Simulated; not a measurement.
# Cl₂H₃NSn with the probe H2: a probe moved round a molecule

Aim: map the energy of Cl₂H₃NSn (SMILES [NH2][SnH]([Cl])[Cl]) with the probe H2 over two coordinates, and find its wells, ridges and stiffness.

Program: an electronic-structure code. Level of theory: RKS PBE-D4/def2-SVPD. These are calculated values, not measurements.

## (1) Starting geometry

7 atoms, charge 0, spin multiplicity 1.

Atoms are counted from 1 here; the program's logs count them from 0.

Bond lengths: N1–Sn2 2.047 Å, N1–H5 1.027 Å, N1–H6 1.027 Å, Sn2–Cl3 2.372 Å, Sn2–Cl4 2.372 Å, Sn2–H7 1.723 Å. Angles: Sn2–N1–H5 112.6°, Sn2–N1–H6 112.6°, H5–N1–H6 108.4°, N1–Sn2–Cl3 103.9°, N1–Sn2–Cl4 103.9°, N1–Sn2–H7 124.5°, Cl3–Sn2–Cl4 110.3°, Cl3–Sn2–H7 106.9°, Cl4–Sn2–H7 106.9°.

As a file:

```
atom    x (Å)    y (Å)    z (Å)
  N1  -0.7489   1.1067   0.1607
 Sn2   0.4119  -0.5587  -0.1040
 Cl3   0.7542  -1.3721   2.0976
 Cl4  -0.9836  -2.0401  -1.3219
  H5  -0.2875   1.8229   0.7335
  H6  -1.0335   1.5355  -0.7278
  H7   1.9485  -0.5621  -0.8839
```

This geometry comes from a loose relaxation at PBE in a small basis, which is not shown.

## (2) Relaxing the molecule

File input.yaml:

```yaml
crystal:
  periodic: [false, false, false]
  atoms:
    - { symbol: "N", position_ang: [-0.748949, 1.10667, 0.160704] }
    - { symbol: Sn, position_ang: [0.411876, -0.558666, -0.103951] }
    - { symbol: Cl, position_ang: [0.754223, -1.372094, 2.09758] }
    - { symbol: Cl, position_ang: [-0.983609, -2.040081, -1.321919] }
    - { symbol: H, position_ang: [-0.287462, 1.822945, 0.733481] }
    - { symbol: H, position_ang: [-1.033457, 1.535466, -0.727759] }
    - { symbol: H, position_ang: [1.948477, -0.562139, -0.883936] }
basis:
  gaussian: { orbitals: def2-SVPD }
hamiltonian:
  xc: pbe
  dispersion: d4
output:
  forces: true
relax:
  f_tol: 0.003
  max_steps: 120
```

Run with:

```
$ dft run input.yaml --threads 1 --pin off --max-ram 2560MiB --backend cpu --events-out ev --progress --plain --runs-dir out
```

Log:

```text
Warning: RAYON_NUM_THREADS=1 ignored (pool sized by the plan → 1); use --threads N
The last accepted step is kept in <dir> (removed where the run ends without a failure and the disk answers)
Engine: dft, aarch64-unknown-linux-gnu
Functional definition: PBE
  parameter kappa = 0.804
  parameter beta = 0.06672455060314922
  exchange = pbe_x(kappa = kappa, mu = beta*pi^2/3)
  correlation = pbe_c(beta = beta)
1272 factors; their error is unknown
mean field evaluation 1: about -32388.2450 eV, gradient 6.5e1 eV
mean field evaluation 2: about -32316.0470 eV, gradient 1.4e2 eV
mean field evaluation 4: about -32396.6336 eV, gradient 1.5e1 eV
mean field evaluation 8: about -32397.3016 eV, gradient 7.0e-2 eV
mean field evaluation 16: about -32397.2678 eV, gradient 6.4e-5 eV
mean field -32397.26776540 eV, -1190.5776307215 hartree, gradient 6.4e-5 eV, S^2 0.000000; 0 other end points of the search recorded, 0 dependent functions left out
the calculation of the forces begins
reference -32397.26781636 eV, -1190.5776325943 hartree; 33, 33 occupied and 97, 97 virtual orbitals, 1272 factors
relax step   1: F+E_penalty+E_count = -32397.45523376 eV  Δ(F+E_penalty+E_count) = +0.000e0 eV  max|allowed force component| = 2.016e-2 eV/Å  Δτ_max = 0.0000 Å  (28 SCF iters, accepted)
these checks for a lower state are left out or cut short: starts, cluster_reference, orbital_swaps, neighbouring_geometries, increment
1272 factors; their error is unknown
mean field -32397.26781814 eV, -1190.5776326598 hartree, gradient 1.1e-5 eV, S^2 0.000000; 0 other end points of the search recorded, 0 dependent functions left out
the calculation of the forces begins
reference -32397.26786910 eV, -1190.5776345327 hartree; 33, 33 occupied and 97, 97 virtual orbitals, 1272 factors
relax step   2: F+E_penalty+E_count = -32397.45525621 eV  Δ(F+E_penalty+E_count) = -2.245e-5 eV  max|allowed force component| = 1.134e-2 eV/Å  Δτ_max = 0.0018 Å  (23 SCF iters, accepted)
these checks for a lower state are left out or cut short: starts, cluster_reference, orbital_swaps, neighbouring_geometries, increment
1272 factors; their error is unknown
mean field -32397.26781043 eV, -1190.5776323766 hartree, gradient 6.2e-6 eV, S^2 0.000000; 0 other end points of the search recorded, 0 dependent functions left out
the calculation of the forces begins
reference -32397.26786140 eV, -1190.5776342496 hartree; 33, 33 occupied and 97, 97 virtual orbitals, 1272 factors
relax step   3: F+E_penalty+E_count = -32397.45526464 eV  Δ(F+E_penalty+E_count) = -8.430e-6 eV  max|allowed force component| = 1.763e-3 eV/Å  Δτ_max = 0.0010 Å  (23 SCF iters, accepted)
1272 factors; their error is unknown
mean field evaluation 32: about -32388.2437 eV, gradient 6.5e1 eV
mean field -32397.26781043 eV, -1190.5776323766 hartree, gradient 6.0e-6 eV, S^2 0.000000; 1 other end points of the search recorded, 0 dependent functions left out
the calculation of the forces begins
reference -32397.26786140 eV, -1190.5776342496 hartree; 33, 33 occupied and 97, 97 virtual orbitals, 1272 factors
Total energy: -32397.45531560 eV, -1190.5845230645 hartree
Atom 0 at    -0.747348     1.108053     0.159417 Å, force     0.000686     0.001467    -0.000205 eV/Å
Atom 1 at     0.411086    -0.558522    -0.103468 Å, force     0.001696    -0.001763    -0.000858 eV/Å
Atom 2 at     0.754125    -1.374240     2.097054 Å, force     0.000154     0.000462     0.000530 eV/Å
Atom 3 at    -0.983158    -2.041776    -1.320571 Å, force    -0.000504    -0.000098    -0.000626 eV/Å
Atom 4 at    -0.287813     1.823341     0.734416 Å, force    -0.000511     0.000347     0.001239 eV/Å
Atom 5 at    -1.033270     1.535819    -0.728672 Å, force    -0.001198    -0.000108    -0.000470 eV/Å
Atom 6 at     1.947476    -0.560573    -0.883975 Å, force    -0.000324    -0.000307     0.000390 eV/Å
Dipole moment:     0.322752     0.643257    -0.289958 e Å
```

Wall time 16 s (1 thread of Arm Neoverse V2, shared host); peak memory 0.17 GiB.

Step by step:

```
step  energy from step 1 (eV)  largest force component (eV/Å)
   1                   0.0000                          0.0202
   2                   0.0000                          0.0113
   3                   0.0000                          0.0018
```

Close pairs (by a distance rule), those that changed most:

```
   bond  before (Å)  after (Å)  change (Å)
 N1–Sn2       2.047      2.047      -0.001
  N1–H6       1.027      1.026      -0.000
  N1–H5       1.027      1.026      -0.000
Sn2–Cl3       2.372      2.372      -0.000
 Sn2–H7       1.723      1.723      +0.000
Sn2–Cl4       2.372      2.372      -0.000
```

## (3) Reference: H2 by itself, as typed

File input.yaml:

```yaml
crystal:
  periodic: [false, false, false]
  atoms:
    - { symbol: H, position_ang: [0.0, 0.0, -0.02378] }
    - { symbol: H, position_ang: [0.0, 0.0, 0.74378] }
basis:
  gaussian: { orbitals: def2-SVPD }
hamiltonian:
  xc: pbe
  dispersion: d4
output:
  forces: true
relax:
  f_tol: 0.003
  max_steps: 120
```

Run with:

```
$ dft run input.yaml --threads 1 --pin off --max-ram 2560MiB --backend cpu --events-out ev --progress --plain --runs-dir out
```

Log:

```text
Warning: RAYON_NUM_THREADS=1 ignored (pool sized by the plan → 1); use --threads N
[... 7 set-up lines as earlier in the session ...]
128 factors; their error is unknown
mean field evaluation 1: about -31.3466 eV, gradient 7.3e0 eV
mean field evaluation 2: about -31.5605 eV, gradient 2.3e0 eV
mean field evaluation 4: about -31.5845 eV, gradient 1.3e-2 eV
mean field evaluation 8: about -31.5826 eV, gradient 7.4e-6 eV
mean field -31.58257058 eV, -1.1606380614 hartree, gradient 7.4e-6 eV, S^2 0.000000; 0 other end points of the search recorded, 0 dependent functions left out
the calculation of the forces begins
reference -31.58258486 eV, -1.1606385863 hartree; 1, 1 occupied and 15, 15 virtual orbitals, 128 factors
relax step   1: F+E_penalty+E_count = -31.58460386 eV  Δ(F+E_penalty+E_count) = +0.000e0 eV  max|allowed force component| = 3.363e-3 eV/Å  Δτ_max = 0.0000 Å  (16 SCF iters, accepted)
these checks for a lower state are left out or cut short: starts, cluster_reference, orbital_swaps, neighbouring_geometries, increment
128 factors; their error is unknown
mean field -31.58257065 eV, -1.1606380638 hartree, gradient 1.5e-6 eV, S^2 0.000000; 0 other end points of the search recorded, 0 dependent functions left out
the calculation of the forces begins
reference -31.58258493 eV, -1.1606385888 hartree; 1, 1 occupied and 15, 15 virtual orbitals, 128 factors
relax step   2: F+E_penalty+E_count = -31.58460402 eV  Δ(F+E_penalty+E_count) = -1.669e-7 eV  max|allowed force component| = 8.107e-5 eV/Å  Δτ_max = 0.0001 Å  (11 SCF iters, accepted)
128 factors; their error is unknown
mean field evaluation 16: about -31.5844 eV, gradient 3.2e-2 eV
mean field -31.58257065 eV, -1.1606380638 hartree, gradient 1.2e-6 eV, S^2 0.000000; 1 other end points of the search recorded, 0 dependent functions left out
the calculation of the forces begins
reference -31.58258493 eV, -1.1606385888 hartree; 1, 1 occupied and 15, 15 virtual orbitals, 128 factors
Total energy: -31.58461831 eV, -1.1607133140 hartree
Atom 0 at    -0.000000    -0.000000    -0.023831 Å, force    -0.000000     0.000000     0.000081 eV/Å
Atom 1 at     0.000000     0.000000     0.743831 Å, force    -0.000000     0.000000    -0.000081 eV/Å
Dipole moment:     0.000000     0.000000     0.000000 e Å
```

It took 0.16 s on 1 thread of Arm Neoverse V2, shared host; peak memory 0.065 GiB.

Step by step:

```
step  energy from step 1 (eV)  largest force component (eV/Å)
   1                   0.0000                          0.0034
   2                   0.0000                          0.0001
```

The bond:

```
 bond  before (Å)  after (Å)  change (Å)
H1–H2       0.768      0.768      +0.000
```

## (4) The grid

The probe is moved over a plane parallel to the molecule's main plane, 2.74 Å above it (x and y are the axes of that plane, centred on the molecule).

- x of the probe's H atom: 9 values from −3.04 to 3.04 Å
- y of the probe's H atom: 11 values from −3.80 to 3.80 Å

Nothing else is relaxed (molecule and probe rigid, the probe upright with H nearest the plane). Energies count from molecule and probe far apart, each relaxed in its own basis (no counterpoise correction). Points are written as (first, second).

The probe H2 moves over a plane: parallel to the molecule's main plane, 2.74 Å above it. The molecule is turned into the frame of its main axes, as the inputs below show.

Of the runs on the grid, 3 are shown in the steps below; the others differ only in the two coordinates.

## (5) Point (−2.28 Å, 1.52 Å)

File input.yaml:

```yaml
crystal:
  periodic: [false, false, false]
  atoms:
    - { symbol: "N", position_ang: [0.001082, -1.908758, 0.236037] }
    - { symbol: Sn, position_ang: [-8.0e-05, -0.064132, -0.650476] }
    - { symbol: Cl, position_ang: [-1.94626, 0.985662, 0.207245] }
    - { symbol: Cl, position_ang: [1.945258, 0.987229, 0.207194] }
    - { symbol: H, position_ang: [-0.831524, -2.461388, 0.001941] }
    - { symbol: H, position_ang: [0.835508, -2.459375, 0.003676] }
    - { symbol: H, position_ang: [-0.000283, 0.19504, -2.354154] }
    - { symbol: H, position_ang: [-2.28, 1.52, 2.74] }
    - { symbol: H, position_ang: [-2.28, 1.52, 3.507662] }
basis:
  gaussian: { orbitals: def2-SVPD }
hamiltonian:
  xc: pbe
  dispersion: d4
output:
  forces: true
```

Run with:

```
$ dft run input.yaml --threads 1 --pin off --max-ram 2560MiB --backend cpu --events-out ev --progress --plain --runs-dir out
```

Log:

```text
Warning: RAYON_NUM_THREADS=1 ignored (pool sized by the plan → 1); use --threads N
[... 6 set-up lines as earlier in the session ...]
1400 factors; their error is unknown
mean field evaluation 1: about -32419.6001 eV, gradient 6.5e1 eV
mean field evaluation 2: about -32347.0283 eV, gradient 1.4e2 eV
mean field evaluation 4: about -32428.1939 eV, gradient 1.6e1 eV
mean field evaluation 8: about -32428.8876 eV, gradient 3.1e-1 eV
mean field evaluation 16: about -32428.8533 eV, gradient 2.8e-3 eV
mean field -32428.85328784 eV, -1191.7383772620 hartree, gradient 2.2e-5 eV, S^2 0.000000; 0 other end points of the search recorded, 0 dependent functions left out
the calculation of the forces begins
reference -32428.85334533 eV, -1191.7383793747 hartree; 34, 34 occupied and 112, 112 virtual orbitals, 1400 factors
Total energy: -32429.06054198 eV, -1191.7459937111 hartree
Atom 0 at     0.001082    -1.908758     0.236037 Å, force    -0.008831     0.008294    -0.002453 eV/Å
Atom 1 at    -0.000080    -0.064132    -0.650476 Å, force     0.036647    -0.014392    -0.008220 eV/Å
Atom 2 at    -1.946260     0.985662     0.207245 Å, force    -0.007617    -0.009708    -0.101288 eV/Å
Atom 3 at     1.945258     0.987229     0.207194 Å, force    -0.009250    -0.002262    -0.001945 eV/Å
Atom 4 at    -0.831524    -2.461388     0.001941 Å, force    -0.001059    -0.001661     0.001545 eV/Å
Atom 5 at     0.835508    -2.459375     0.003676 Å, force     0.001820     0.002208     0.000912 eV/Å
Atom 6 at    -0.000283     0.195040    -2.354154 Å, force    -0.004544     0.002822     0.001352 eV/Å
Atom 7 at    -2.280000     1.520000     2.740000 Å, force     0.018682    -0.014672     0.033112 eV/Å
Atom 8 at    -2.280000     1.520000     3.507662 Å, force    -0.025849     0.029371     0.076986 eV/Å
Dipole moment:     0.017541    -0.595095    -0.543907 e Å
```

It took 5.2 s on 1 thread of Arm Neoverse V2, shared host; peak memory 0.19 GiB.

On the map this point reads −20.6 meV.

## (6) Point (0.00 Å, −1.52 Å)

Edit input.yaml of step 5 so:

```diff
@@ -10,4 +10,4 @@
     - { symbol: H, position_ang: [-0.000283, 0.19504, -2.354154] }
-    - { symbol: H, position_ang: [-2.28, 1.52, 2.74] }
-    - { symbol: H, position_ang: [-2.28, 1.52, 3.507662] }
+    - { symbol: H, position_ang: [0.0, -1.52, 2.74] }
+    - { symbol: H, position_ang: [0.0, -1.52, 3.507662] }
 basis:
```

Run with:

```
$ dft run input.yaml --threads 1 --pin off --max-ram 2560MiB --backend cpu --events-out ev --progress --plain --runs-dir out
```

Log:

```text
Warning: RAYON_NUM_THREADS=1 ignored (pool sized by the plan → 1); use --threads N
[... 6 set-up lines as earlier in the session ...]
1400 factors; their error is unknown
mean field evaluation 1: about -32419.7813 eV, gradient 6.5e1 eV
mean field evaluation 2: about -32348.6911 eV, gradient 1.4e2 eV
mean field evaluation 4: about -32428.2664 eV, gradient 1.5e1 eV
mean field evaluation 8: about -32428.9268 eV, gradient 3.0e-1 eV
mean field evaluation 16: about -32428.8964 eV, gradient 1.4e-3 eV
mean field -32428.89644347 eV, -1191.7399632020 hartree, gradient 6.0e-5 eV, S^2 0.000000; 0 other end points of the search recorded, 0 dependent functions left out
the calculation of the forces begins
reference -32428.89650009 eV, -1191.7399652827 hartree; 34, 34 occupied and 112, 112 virtual orbitals, 1400 factors
Total energy: -32429.11001602 eV, -1191.7478118484 hartree
Atom 0 at     0.001082    -1.908758     0.236037 Å, force    -0.000318     0.018648    -0.046534 eV/Å
Atom 1 at    -0.000080    -0.064132    -0.650476 Å, force     0.000285     0.033632    -0.009121 eV/Å
Atom 2 at    -1.946260     0.985662     0.207245 Å, force     0.014854    -0.015288     0.003769 eV/Å
Atom 3 at     1.945258     0.987229     0.207194 Å, force    -0.014659    -0.014976     0.003877 eV/Å
Atom 4 at    -0.831524    -2.461388     0.001941 Å, force    -0.002101    -0.009738     0.005454 eV/Å
Atom 5 at     0.835508    -2.459375     0.003676 Å, force     0.002123    -0.009570     0.005246 eV/Å
Atom 6 at    -0.000283     0.195040    -2.354154 Å, force    -0.000142    -0.006091     0.000941 eV/Å
Atom 7 at     0.000000    -1.520000     2.740000 Å, force    -0.000040    -0.017103    -0.087225 eV/Å
Atom 8 at     0.000000    -1.520000     3.507662 Å, force    -0.000002     0.020484     0.123593 eV/Å
Dipole moment:     0.000447    -0.571343    -0.564641 e Å
```

Run time: 5.2 s. Hardware: 1 thread of Arm Neoverse V2, shared host; peak memory 0.19 GiB.

On the map this point reads −70.1 meV.

## (7) The run at (−3.04 Å, −1.52 Å)

Edit input.yaml of step 6 so:

```diff
@@ -10,4 +10,4 @@
     - { symbol: H, position_ang: [-0.000283, 0.19504, -2.354154] }
-    - { symbol: H, position_ang: [0.0, -1.52, 2.74] }
-    - { symbol: H, position_ang: [0.0, -1.52, 3.507662] }
+    - { symbol: H, position_ang: [-3.04, -1.52, 2.74] }
+    - { symbol: H, position_ang: [-3.04, -1.52, 3.507662] }
 basis:
```

Run with:

```
$ dft run input.yaml --threads 1 --pin off --max-ram 2560MiB --backend cpu --events-out ev --progress --plain --runs-dir out
```

Log:

```text
Warning: RAYON_NUM_THREADS=1 ignored (pool sized by the plan → 1); use --threads N
[... 6 set-up lines as earlier in the session ...]
1400 factors; their error is unknown
mean field evaluation 1: about -32419.6071 eV, gradient 6.5e1 eV
mean field evaluation 2: about -32347.6145 eV, gradient 1.4e2 eV
mean field evaluation 4: about -32428.2216 eV, gradient 1.6e1 eV
mean field evaluation 8: about -32428.9010 eV, gradient 3.1e-1 eV
mean field evaluation 16: about -32428.8657 eV, gradient 2.2e-3 eV
mean field -32428.86570481 eV, -1191.7388335772 hartree, gradient 2.1e-5 eV, S^2 0.000000; 0 other end points of the search recorded, 0 dependent functions left out
the calculation of the forces begins
reference -32428.86576044 eV, -1191.7388356214 hartree; 34, 34 occupied and 112, 112 virtual orbitals, 1400 factors
Total energy: -32429.06661504 eV, -1191.7462168919 hartree
Atom 0 at     0.001082    -1.908758     0.236037 Å, force    -0.007330     0.002058     0.002108 eV/Å
Atom 1 at    -0.000080    -0.064132    -0.650476 Å, force     0.004678     0.002949    -0.000096 eV/Å
Atom 2 at    -1.946260     0.985662     0.207245 Å, force    -0.006721    -0.011164     0.009789 eV/Å
Atom 3 at     1.945258     0.987229     0.207194 Å, force    -0.002250    -0.001620     0.000247 eV/Å
Atom 4 at    -0.831524    -2.461388     0.001941 Å, force     0.000625    -0.003184    -0.001231 eV/Å
Atom 5 at     0.835508    -2.459375     0.003676 Å, force    -0.000169    -0.000822     0.002665 eV/Å
Atom 6 at    -0.000283     0.195040    -2.354154 Å, force    -0.000921     0.000146     0.000496 eV/Å
Atom 7 at    -3.040000    -1.520000     2.740000 Å, force     0.014019     0.016524    -0.018390 eV/Å
Atom 8 at    -3.040000    -1.520000     3.507662 Å, force    -0.001930    -0.004889     0.004411 eV/Å
Dipole moment:     0.007525    -0.576578    -0.512718 e Å
```

Run time: 5.1 s. Hardware: 1 thread of Arm Neoverse V2, shared host; peak memory 0.19 GiB.

That is −26.7 meV from the zero.

## (8) The map

99 points were computed. Energies in meV, from molecule and probe far apart, each relaxed in its own basis (no counterpoise correction):

| y of the probe's H atom (Å) ↓, x of the probe's H atom (Å) → | −3.04 | −2.28 | −1.52 | −0.76 | 0.00 | 0.76 | 1.52 | 2.28 | 3.04 |
| --- | --- | --- | --- | --- | --- | --- | --- | --- | --- |
| 3.80 | −18.2 | −21.7 | −22.6 | −21.9 | −21.5 | −22.0 | −22.7 | −21.7 | −18.2 |
| 3.04 | −28.5 | −32.0 | −33.2 | −34.1 | −34.6 | −34.1 | −33.2 | −32.0 | −28.5 |
| 2.28 | −32.7 | −32.0 | −34.3 | −40.3 | −43.3 | −40.3 | −34.3 | −32.0 | −32.7 |
| 1.52 | −29.7 | −20.6 | −25.0 | −39.7 | −45.6 | −39.6 | −24.9 | −20.6 | −29.7 |
| 0.76 | −29.0 | −18.6 | −24.0 | −41.4 | −48.8 | −41.4 | −24.0 | −18.6 | −29.0 |
| 0.00 | −33.6 | −32.6 | −38.2 | −50.5 | −57.1 | −50.5 | −38.2 | −32.6 | −33.7 |
| −0.76 | −33.5 | −40.5 | −48.9 | −59.9 | −67.1 | −59.9 | −48.9 | −40.5 | −33.5 |
| −1.52 | −26.7 | −36.9 | −48.4 | −61.5 | −70.1 | −61.5 | −48.3 | −36.8 | −26.7 |
| −2.28 | −17.7 | −27.3 | −39.3 | −53.4 | −61.6 | −53.4 | −39.2 | −27.3 | −17.6 |
| −3.04 | −10.9 | −18.5 | −28.5 | −39.2 | −44.1 | −39.1 | −28.5 | −18.4 | −10.9 |
| −3.80 | −6.3 | −11.1 | −17.7 | −23.9 | −26.5 | −23.9 | −17.7 | −11.1 | −6.3 |

On the same grid, dipole moment (D):

| y of the probe's H atom (Å) ↓, x of the probe's H atom (Å) → | −3.04 | −2.28 | −1.52 | −0.76 | 0.00 | 0.76 | 1.52 | 2.28 | 3.04 |
| --- | --- | --- | --- | --- | --- | --- | --- | --- | --- |
| 3.80 | 3.74 | 3.75 | 3.76 | 3.75 | 3.75 | 3.75 | 3.76 | 3.75 | 3.74 |
| 3.04 | 3.76 | 3.78 | 3.78 | 3.77 | 3.77 | 3.77 | 3.78 | 3.78 | 3.76 |
| 2.28 | 3.78 | 3.82 | 3.83 | 3.80 | 3.78 | 3.80 | 3.83 | 3.82 | 3.78 |
| 1.52 | 3.80 | 3.87 | 3.88 | 3.82 | 3.78 | 3.82 | 3.88 | 3.87 | 3.80 |
| 0.76 | 3.80 | 3.86 | 3.86 | 3.80 | 3.76 | 3.80 | 3.86 | 3.86 | 3.80 |
| 0.00 | 3.76 | 3.79 | 3.80 | 3.77 | 3.76 | 3.77 | 3.80 | 3.79 | 3.76 |
| −0.76 | 3.73 | 3.74 | 3.76 | 3.80 | 3.82 | 3.80 | 3.76 | 3.74 | 3.73 |
| −1.52 | 3.71 | 3.71 | 3.75 | 3.82 | 3.86 | 3.82 | 3.75 | 3.71 | 3.71 |
| −2.28 | 3.70 | 3.70 | 3.72 | 3.77 | 3.80 | 3.77 | 3.72 | 3.70 | 3.70 |
| −3.04 | 3.69 | 3.69 | 3.69 | 3.70 | 3.71 | 3.70 | 3.69 | 3.69 | 3.69 |
| −3.80 | 3.70 | 3.69 | 3.68 | 3.68 | 3.68 | 3.68 | 3.68 | 3.69 | 3.70 |

The largest force on an atom (eV/Å) at each point:

```tsv
y of the probe's H atom (Å) ↓, x of the probe's H atom (Å) →	−3.04	−2.28	−1.52	−0.76	0.00	0.76	1.52	2.28	3.04
3.80	0.023	0.026	0.027	0.027	0.026	0.027	0.027	0.026	0.023
3.04	0.025	0.025	0.026	0.029	0.031	0.029	0.026	0.025	0.025
2.28	0.019	0.039	0.043	0.025	0.019	0.025	0.043	0.039	0.019
1.52	0.043	0.102	0.105	0.047	0.016	0.047	0.105	0.102	0.043
0.76	0.054	0.128	0.130	0.054	0.031	0.054	0.130	0.128	0.054
0.00	0.038	0.067	0.062	0.035	0.043	0.034	0.062	0.067	0.038
−0.76	0.029	0.029	0.025	0.047	0.062	0.047	0.025	0.029	0.029
−1.52	0.028	0.036	0.051	0.091	0.125	0.091	0.051	0.036	0.028
−2.28	0.021	0.032	0.056	0.092	0.127	0.092	0.056	0.032	0.021
−3.04	0.012	0.022	0.043	0.068	0.081	0.068	0.043	0.022	0.012
−3.80	0.005	0.013	0.024	0.035	0.040	0.035	0.024	0.012	0.005
```

## (9) Results

```
                       quantity                                                                                value
                   lowest point                                                         (0.00 Å, −1.52 Å), −70.1 meV
         highest computed point                                        (−3.04 Å, −3.80 Å), 63.8 meV above the lowest
              dipole moment (D)      3.68 at (0.00 Å, −3.80 Å) to 3.88 at (1.52 Å, 1.52 Å); 3.86 at the lowest point
largest force on an atom (eV/Å)  0.005 at (3.04 Å, −3.80 Å) to 0.130 at (−1.52 Å, 0.76 Å); 0.125 at the lowest point
        time for the whole task                                                      11 min on 1 thread, shared host
```

In words: The lowest computed point is at (0.00 Å, −1.52 Å), −70.1 meV from molecule and probe far apart, each relaxed in its own basis (no counterpoise correction). The grid is coarse, so the lowest point of the scanned range may lie between grid points; coordinates that were held can hide deeper minima. The highest computed point, (−3.04 Å, −3.80 Å), lies 63.8 meV above the lowest. Near the minimum the curvatures are about 0.02 and 0.038 eV/Å² along the soft and the stiff direction. No counterpoise correction was made.
